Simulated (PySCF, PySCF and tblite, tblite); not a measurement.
# C₇H₁₄S: a path driven as ring inversion, and NMR exchange, part 2 of 4

PySCF and tblite. Atoms count from 0. The steps go on from the part before.

## 14. Shieldings, start: PBE/pcSseg-1

The job: settings as JSON, then the geometry in Å.

```
{"job": {"kind": "nmr", "xc": "PBE", "basis": "pcSseg-1", "pop": false}, "charge": 0, "multiplicity": 1}
C     -0.202566    -1.338482     0.721527
C     -1.568459    -0.803932     0.281413
C     -1.555002     0.549697    -0.426485
C     -1.127868     1.733793     0.424229
S      0.582426     1.716393     1.075857
C      1.571236     1.114744    -0.339592
C      1.975986    -0.350342    -0.227301
C      0.853073    -1.376959    -0.394669
H      0.171727    -0.742735     1.552534
H     -0.362758    -2.349839     1.102146
H     -2.020896    -1.527247    -0.403105
H     -2.212506    -0.736967     1.161671
H     -2.572790     0.764211    -0.768084
H     -0.931526     0.492291    -1.320097
H     -1.233387     2.656773    -0.150232
H     -1.743155     1.807520     1.320859
H      1.014404     1.322309    -1.250946
H      2.467623     1.736320    -0.333959
H      2.731527    -0.538894    -0.996410
H      2.450453    -0.500824     0.745101
H      1.324388    -2.362309    -0.406430
H      0.377660    -1.246136    -1.368874
```

Standard output:

```text
coarse grid: 17912 points
cycle   1  E = -672.5588373126  dE =  5.340e-01  |g| = 6.388e-01  |ddm| = 4.199e+00
cycle   2  E = -672.3728355212  dE =  1.860e-01  |g| = 1.062e+00  |ddm| = 1.738e+00
cycle   3  E = -672.6726595092  dE = -2.998e-01  |g| = 1.176e-01  |ddm| = 1.199e+00
cycle   4  E = -672.6760820291  dE = -3.423e-03  |g| = 2.831e-02  |ddm| = 2.272e-01
cycle   5  E = -672.6762361038  dE = -1.541e-04  |g| = 1.369e-02  |ddm| = 5.041e-02
cycle   6  E = -672.6762813476  dE = -4.524e-05  |g| = 2.900e-03  |ddm| = 1.683e-02
cycle   7  E = -672.6762835021  dE = -2.155e-06  |g| = 7.275e-04  |ddm| = 5.055e-03
final grid: 165416 points
cycle   8  E = -672.7502790713  dE = -8.349e-05  |g| = 1.851e-02  |ddm| = 5.897e-02
cycle   9  E = -672.7500999327  dE =  1.791e-04  |g| = 3.213e-02  |ddm| = 4.483e-02
cycle  10  E = -672.7503648451  dE = -2.649e-04  |g| = 2.611e-03  |ddm| = 3.245e-02
cycle  11  E = -672.7503667235  dE = -1.878e-06  |g| = 4.426e-04  |ddm| = 4.847e-03
cycle  12  E = -672.7503667659  dE = -4.247e-08  |g| = 1.655e-04  |ddm| = 5.621e-04
cycle  13  E = -672.7503667727  dE = -6.761e-09  |g| = 2.727e-05  |ddm| = 2.210e-04
cycle  14  E = -672.7503667729  dE = -1.721e-10  |g| = 1.250e-05  |ddm| = 5.382e-05
converged SCF energy = -672.7503667729

GIAO shielding tensors (ppm)
atom      isotropic    diamagn.    paramagn.     s11        s22        s33       span
  0 C      154.329     246.353     -92.024    142.295    156.822    163.870     21.575
  1 C      147.318     245.571     -98.253    140.245    149.958    151.750     11.505
  2 C      157.692     247.913     -90.221    142.355    159.131    171.590     29.236
  3 C      141.767     248.244    -106.478    123.796    149.230    152.275     28.479
  4 S      483.972    1056.531    -572.558    357.785    460.770    633.363    275.578
  5 C      145.908     248.788    -102.880    127.290    149.619    160.814     33.524
  6 C      146.521     245.929     -99.408    137.560    147.478    154.525     16.965
  7 C      152.016     246.341     -94.325    140.740    152.662    162.647     21.907
  8 H       27.760      30.491      -2.732     23.907     27.797     31.575      7.668
  9 H       29.859      29.889      -0.030     24.200     28.900     36.477     12.277
 10 H       30.015      29.953       0.062     24.567     28.615     36.864     12.297
 11 H       29.927      29.918       0.009     25.643     28.287     35.852     10.210
 12 H       29.931      29.201       0.730     24.291     28.200     37.304     13.013
 13 H       29.678      32.184      -2.507     27.615     28.735     32.683      5.068
 14 H       28.260      29.267      -1.007     20.865     28.210     35.705     14.840
 15 H       29.271      29.993      -0.723     24.442     27.634     35.735     11.293
 16 H       29.044      31.177      -2.133     26.030     27.689     33.412      7.382
 17 H       28.569      29.203      -0.634     21.254     28.244     36.209     14.956
 18 H       29.688      28.846       0.842     24.672     28.143     36.250     11.578
 19 H       30.115      29.953       0.163     26.172     28.643     35.531      9.358
 20 H       29.570      29.579      -0.010     23.698     28.537     36.474     12.777
 21 H       30.293      31.526      -1.233     27.585     29.309     33.985      6.400
```

It took 78 s on 1 thread of AMD EPYC 7R43, shared host; peak memory 0.74 GiB.

This run: HOMO -4.75 eV, LUMO 0.28 eV; dipole 1.70 D.

## 15. Shieldings, saddle of leg 4: PBE/pcSseg-1

The job: settings as JSON, then the geometry in Å.

```
{"job": {"kind": "nmr", "xc": "PBE", "basis": "pcSseg-1", "pop": false}, "charge": 0, "multiplicity": 1}
C     -0.359952    -1.403186    -0.333612
C     -1.055425    -0.608817     0.781651
C     -1.998848     0.446846     0.200578
C     -1.293926     1.695124    -0.319401
S      0.146636     1.421606    -1.412409
C      1.457858     1.149965    -0.168479
C      2.003200    -0.264635     0.079304
C      1.161192    -1.523677    -0.227687
H     -0.758641    -2.420288    -0.357127
H     -0.602831    -0.953763    -1.294920
H     -1.638209    -1.286183     1.408941
H     -0.322434    -0.129949     1.430461
H     -2.704210     0.775715     0.969356
H     -2.578745    -0.006780    -0.605830
H     -1.982757     2.289994    -0.919484
H     -0.936014     2.311290     0.506714
H      2.281670     1.783627    -0.499913
H      1.063031     1.577746     0.751688
H      2.928764    -0.367998    -0.490105
H      2.286005    -0.287911     1.135512
H      1.401766    -2.259904     0.543441
H      1.501869    -1.938823    -1.178678
```

Standard output:

```text
coarse grid: 17912 points
cycle   1  E = -672.5455966440  dE =  5.283e-01  |g| = 6.358e-01  |ddm| = 4.213e+00
cycle   2  E = -672.3643865189  dE =  1.812e-01  |g| = 1.050e+00  |ddm| = 1.741e+00
cycle   3  E = -672.6587339456  dE = -2.943e-01  |g| = 1.168e-01  |ddm| = 1.201e+00
cycle   4  E = -672.6620860686  dE = -3.352e-03  |g| = 2.888e-02  |ddm| = 2.353e-01
cycle   5  E = -672.6622481986  dE = -1.621e-04  |g| = 1.396e-02  |ddm| = 5.244e-02
cycle   6  E = -672.6622957190  dE = -4.752e-05  |g| = 3.094e-03  |ddm| = 1.871e-02
cycle   7  E = -672.6622981374  dE = -2.418e-06  |g| = 8.983e-04  |ddm| = 5.282e-03
final grid: 165416 points
cycle   8  E = -672.7364210705  dE = -9.466e-05  |g| = 1.816e-02  |ddm| = 5.954e-02
cycle   9  E = -672.7362547641  dE =  1.663e-04  |g| = 3.113e-02  |ddm| = 4.424e-02
cycle  10  E = -672.7365036716  dE = -2.489e-04  |g| = 2.844e-03  |ddm| = 3.218e-02
cycle  11  E = -672.7365058987  dE = -2.227e-06  |g| = 4.829e-04  |ddm| = 5.350e-03
cycle  12  E = -672.7365059498  dE = -5.112e-08  |g| = 1.884e-04  |ddm| = 6.921e-04
cycle  13  E = -672.7365059586  dE = -8.822e-09  |g| = 4.040e-05  |ddm| = 2.591e-04
cycle  14  E = -672.7365059589  dE = -3.192e-10  |g| = 2.068e-05  |ddm| = 6.470e-05
converged SCF energy = -672.7365059589

GIAO shielding tensors (ppm)
atom      isotropic    diamagn.    paramagn.     s11        s22        s33       span
  0 C      153.371     246.629     -93.258    129.331    155.701    175.082     45.751
  1 C      155.195     246.932     -91.736    143.535    153.260    168.791     25.256
  2 C      147.132     246.588     -99.456    138.517    148.701    154.178     15.662
  3 C      129.976     248.600    -118.624    111.473    125.429    153.027     41.554
  4 S      513.233    1056.594    -543.361    397.875    467.070    674.755    276.880
  5 C      136.179     248.380    -112.201    102.157    138.162    168.219     66.062
  6 C      158.513     244.232     -85.719    137.504    165.726    172.308     34.803
  7 C      153.989     243.079     -89.090    132.468    163.744    165.755     33.288
  8 H       29.841      30.022      -0.181     24.747     28.938     35.838     11.092
  9 H       27.585      30.894      -3.309     24.078     27.829     30.847      6.769
 10 H       29.687      30.427      -0.740     24.361     28.403     36.297     11.936
 11 H       30.381      32.521      -2.140     28.018     30.207     32.918      4.900
 12 H       29.726      28.978       0.748     24.841     28.047     36.290     11.449
 13 H       30.124      30.075       0.049     26.040     28.668     35.665      9.624
 14 H       28.366      29.067      -0.701     22.517     27.659     34.923     12.406
 15 H       29.082      30.499      -1.417     23.187     29.056     35.004     11.818
 16 H       27.762      29.321      -1.559     20.573     28.613     34.102     13.529
 17 H       29.053      31.696      -2.643     24.924     29.135     33.101      8.177
 18 H       29.611      28.898       0.713     23.706     29.233     35.893     12.187
 19 H       29.609      29.718      -0.109     24.388     28.671     35.769     11.382
 20 H       29.692      29.066       0.626     24.006     29.085     35.984     11.978
 21 H       29.454      29.034       0.420     24.144     28.391     35.828     11.685
```

It took 72 s on 1 thread of AMD EPYC 7R43, shared host; peak memory 0.8 GiB.

Key values: HOMO -4.82 eV, LUMO 0.17 eV; dipole 1.60 D.

## 16. Shieldings, end: PBE/pcSseg-1

The job: settings as JSON, then the geometry in Å.

```
{"job": {"kind": "nmr", "xc": "PBE", "basis": "pcSseg-1", "pop": false}, "charge": 0, "multiplicity": 1}
C     -0.245955    -1.420627    -0.283905
C     -1.512181    -0.973539     0.457150
C     -2.071442     0.370339    -0.008833
C     -1.134853     1.557858     0.171322
S      0.088205     1.748141    -1.179753
C      1.662019     1.302076    -0.371263
C      2.009523    -0.178873    -0.400254
C      1.071098    -1.059222     0.426736
H     -0.285094    -2.504282    -0.407824
H     -0.255493    -0.987901    -1.284473
H     -2.296026    -1.718612     0.301975
H     -1.318072    -0.933454     1.531925
H     -2.985573     0.573469     0.556854
H     -2.346504     0.302774    -1.063629
H     -1.710707     2.484148     0.153194
H     -0.587198     1.504209     1.110077
H      2.414677     1.868767    -0.920804
H      1.619018     1.679473     0.650879
H      2.023483    -0.526116    -1.434951
H      3.025350    -0.275358    -0.005141
H      0.864324    -0.557630     1.374721
H      1.604924    -1.979877     0.671154
```

Standard output:

```text
coarse grid: 17912 points
cycle   1  E = -672.5548670254  dE =  5.251e-01  |g| = 6.416e-01  |ddm| = 4.182e+00
cycle   2  E = -672.3727056241  dE =  1.822e-01  |g| = 1.055e+00  |ddm| = 1.727e+00
cycle   3  E = -672.6700310854  dE = -2.973e-01  |g| = 1.160e-01  |ddm| = 1.183e+00
cycle   4  E = -672.6733685745  dE = -3.337e-03  |g| = 2.994e-02  |ddm| = 2.302e-01
cycle   5  E = -672.6735461729  dE = -1.776e-04  |g| = 1.381e-02  |ddm| = 5.076e-02
cycle   6  E = -672.6735925435  dE = -4.637e-05  |g| = 2.835e-03  |ddm| = 1.751e-02
cycle   7  E = -672.6735945233  dE = -1.980e-06  |g| = 9.015e-04  |ddm| = 4.941e-03
final grid: 165416 points
cycle   8  E = -672.7485162428  dE = -9.491e-05  |g| = 1.909e-02  |ddm| = 6.622e-02
cycle   9  E = -672.7483308088  dE =  1.854e-04  |g| = 3.282e-02  |ddm| = 4.678e-02
cycle  10  E = -672.7486084562  dE = -2.776e-04  |g| = 2.815e-03  |ddm| = 3.335e-02
cycle  11  E = -672.7486106408  dE = -2.185e-06  |g| = 4.852e-04  |ddm| = 5.146e-03
cycle  12  E = -672.7486106909  dE = -5.011e-08  |g| = 1.853e-04  |ddm| = 6.365e-04
cycle  13  E = -672.7486106995  dE = -8.514e-09  |g| = 3.655e-05  |ddm| = 2.471e-04
cycle  14  E = -672.7486106997  dE = -2.519e-10  |g| = 2.094e-05  |ddm| = 6.207e-05
converged SCF energy = -672.7486106997

GIAO shielding tensors (ppm)
atom      isotropic    diamagn.    paramagn.     s11        s22        s33       span
  0 C      153.602     246.565     -92.963    134.729    161.291    164.787     30.058
  1 C      143.061     245.879    -102.818    128.280    147.231    153.671     25.391
  2 C      142.762     246.093    -103.331    132.704    146.701    148.880     16.176
  3 C      136.798     248.916    -112.118    110.582    142.386    157.426     46.843
  4 S      482.458    1056.557    -574.099    331.303    491.191    624.879    293.575
  5 C      131.760     248.626    -116.866    118.111    130.293    146.876     28.765
  6 C      143.721     246.600    -102.879    136.939    142.473    151.752     14.813
  7 C      145.394     246.655    -101.261    120.904    154.573    160.704     39.800
  8 H       29.649      30.371      -0.722     24.067     29.232     35.646     11.579
  9 H       28.782      31.023      -2.241     26.675     28.526     31.146      4.471
 10 H       29.461      29.168       0.293     24.260     28.378     35.747     11.487
 11 H       30.258      30.821      -0.564     26.923     29.226     34.624      7.701
 12 H       29.556      28.740       0.816     24.529     28.102     36.036     11.507
 13 H       29.804      30.095      -0.291     26.210     28.726     34.477      8.267
 14 H       28.026      29.429      -1.403     21.178     28.417     34.483     13.306
 15 H       29.475      31.647      -2.172     27.145     28.622     32.658      5.513
 16 H       28.424      29.071      -0.647     22.102     28.058     35.112     13.011
 17 H       29.106      30.593      -1.487     24.256     28.737     34.326     10.070
 18 H       30.031      30.202      -0.172     26.855     28.495     34.742      7.887
 19 H       29.667      28.925       0.742     24.490     28.278     36.231     11.740
 20 H       30.590      32.138      -1.549     28.899     29.876     32.994      4.095
 21 H       29.261      30.174      -0.913     24.023     28.854     34.907     10.884
```

Run time: 93 s. Hardware: 1 thread of AMD EPYC 7R43, shared host; peak memory 0.75 GiB.

In short: HOMO -4.87 eV, LUMO 0.17 eV; dipole 1.60 D.

## 17. Single-point energy, saddle of leg 1: PBE/pcSseg-1

The job: settings as JSON, then the geometry in Å.

```
{"job": {"kind": "sp", "xc": "PBE", "basis": "pcSseg-1", "pop": false}, "charge": 0, "multiplicity": 1}
C     -0.335214    -1.372147     0.650834
C     -1.748725    -0.889726     0.313923
C     -1.869459     0.525935    -0.271907
C     -0.841010     1.550606     0.212213
S      0.396980     1.904344    -1.094603
C      1.953271     1.156380    -0.500712
C      1.901159    -0.274355     0.047846
C      0.727640    -1.139981    -0.438495
H     -0.017212    -0.893036     1.579229
H     -0.402937    -2.439503     0.872240
H     -2.203615    -1.581469    -0.398319
H     -2.335324    -0.945817     1.234700
H     -2.872174     0.894950    -0.045045
H     -1.798663     0.475432    -1.360331
H     -1.319432     2.508796     0.412971
H     -0.306072     1.236526     1.101978
H      2.575384     1.203825    -1.395063
H      2.375645     1.833159     0.243590
H      2.845047    -0.749887    -0.227026
H      1.885120    -0.229786     1.139082
H      1.115123    -2.104871    -0.767026
H      0.274469    -0.669377    -1.310078
```

Standard output:

```text
coarse grid: 17912 points
cycle   1  E = -672.5476435747  dE =  5.184e-01  |g| = 6.286e-01  |ddm| = 4.195e+00
cycle   2  E = -672.3751967890  dE =  1.724e-01  |g| = 1.030e+00  |ddm| = 1.688e+00
cycle   3  E = -672.6577115299  dE = -2.825e-01  |g| = 1.198e-01  |ddm| = 1.163e+00
cycle   4  E = -672.6612935833  dE = -3.582e-03  |g| = 3.179e-02  |ddm| = 2.347e-01
cycle   5  E = -672.6614986790  dE = -2.051e-04  |g| = 1.388e-02  |ddm| = 5.227e-02
cycle   6  E = -672.6615448353  dE = -4.616e-05  |g| = 3.238e-03  |ddm| = 1.647e-02
cycle   7  E = -672.6615472970  dE = -2.462e-06  |g| = 1.134e-03  |ddm| = 5.343e-03
final grid: 165416 points
cycle   8  E = -672.7355086410  dE = -8.792e-05  |g| = 1.818e-02  |ddm| = 6.528e-02
cycle   9  E = -672.7353385715  dE =  1.701e-04  |g| = 3.136e-02  |ddm| = 4.409e-02
cycle  10  E = -672.7355916352  dE = -2.531e-04  |g| = 2.740e-03  |ddm| = 3.188e-02
cycle  11  E = -672.7355937171  dE = -2.082e-06  |g| = 4.981e-04  |ddm| = 5.093e-03
cycle  12  E = -672.7355937710  dE = -5.396e-08  |g| = 1.729e-04  |ddm| = 6.156e-04
cycle  13  E = -672.7355937783  dE = -7.254e-09  |g| = 4.225e-05  |ddm| = 2.316e-04
cycle  14  E = -672.7355937786  dE = -3.611e-10  |g| = 2.078e-05  |ddm| = 7.428e-05
converged SCF energy = -672.7355937786
```

Wall time 47 s (1 thread of AMD EPYC 7R43, shared host); peak memory 0.54 GiB.

This run: HOMO -4.87 eV, LUMO 0.10 eV; dipole 1.69 D.

Single-point energy, minimum 1: PBE/pcSseg-1:

The job: settings as JSON, then the geometry in Å.

```
{"job": {"kind": "sp", "xc": "PBE", "basis": "pcSseg-1", "pop": false}, "charge": 0, "multiplicity": 1}
C     -0.188414    -1.174920     0.740400
C     -1.639642    -0.776766     0.459753
C     -1.837745     0.484926    -0.389783
C     -0.984988     1.688458     0.006003
S      0.547859     1.893737    -0.977998
C      1.810241     1.016432     0.007467
C      2.002787    -0.451201    -0.363428
C      0.696966    -1.231357    -0.512130
H      0.235378    -0.473496     1.458736
H     -0.196872    -2.149048     1.234032
H     -2.145350    -1.600233    -0.050118
H     -2.139162    -0.633957     1.421860
H     -2.891051     0.767435    -0.311433
H     -1.653104     0.266152    -1.443008
H     -1.531175     2.610108    -0.195883
H     -0.710198     1.675100     1.059151
H      2.734902     1.566628    -0.168185
H      1.533566     1.145048     1.052987
H      2.543217    -0.505126    -1.310781
H      2.628146    -0.911933     0.406658
H      0.939812    -2.267426    -0.754487
H      0.159560    -0.822763    -1.366689
```

Standard output:

```text
coarse grid: 17912 points
cycle   1  E = -672.5600635052  dE =  5.285e-01  |g| = 6.362e-01  |ddm| = 4.196e+00
cycle   2  E = -672.3794878189  dE =  1.806e-01  |g| = 1.050e+00  |ddm| = 1.708e+00
cycle   3  E = -672.6727813853  dE = -2.933e-01  |g| = 1.191e-01  |ddm| = 1.181e+00
cycle   4  E = -672.6762914963  dE = -3.510e-03  |g| = 3.081e-02  |ddm| = 2.382e-01
cycle   5  E = -672.6764821062  dE = -1.906e-04  |g| = 1.359e-02  |ddm| = 5.218e-02
cycle   6  E = -672.6765266457  dE = -4.454e-05  |g| = 2.869e-03  |ddm| = 1.741e-02
cycle   7  E = -672.6765286874  dE = -2.042e-06  |g| = 8.135e-04  |ddm| = 4.596e-03
final grid: 165416 points
cycle   8  E = -672.7497400025  dE = -9.416e-05  |g| = 1.771e-02  |ddm| = 6.252e-02
cycle   9  E = -672.7495799103  dE =  1.601e-04  |g| = 3.054e-02  |ddm| = 4.278e-02
cycle  10  E = -672.7498183133  dE = -2.384e-04  |g| = 2.759e-03  |ddm| = 3.124e-02
cycle  11  E = -672.7498204295  dE = -2.116e-06  |g| = 4.138e-04  |ddm| = 5.124e-03
cycle  12  E = -672.7498204649  dE = -3.536e-08  |g| = 1.762e-04  |ddm| = 5.892e-04
cycle  13  E = -672.7498204725  dE = -7.643e-09  |g| = 3.229e-05  |ddm| = 2.208e-04
cycle  14  E = -672.7498204727  dE = -1.810e-10  |g| = 1.849e-05  |ddm| = 5.205e-05
converged SCF energy = -672.7498204727
```

Run time: 42 s. Hardware: 1 thread of AMD EPYC 7R43, shared host; peak memory 0.54 GiB.

Key values: HOMO -4.97 eV, LUMO 0.24 eV; dipole 1.65 D.

(Continued in part 3 of 4.)
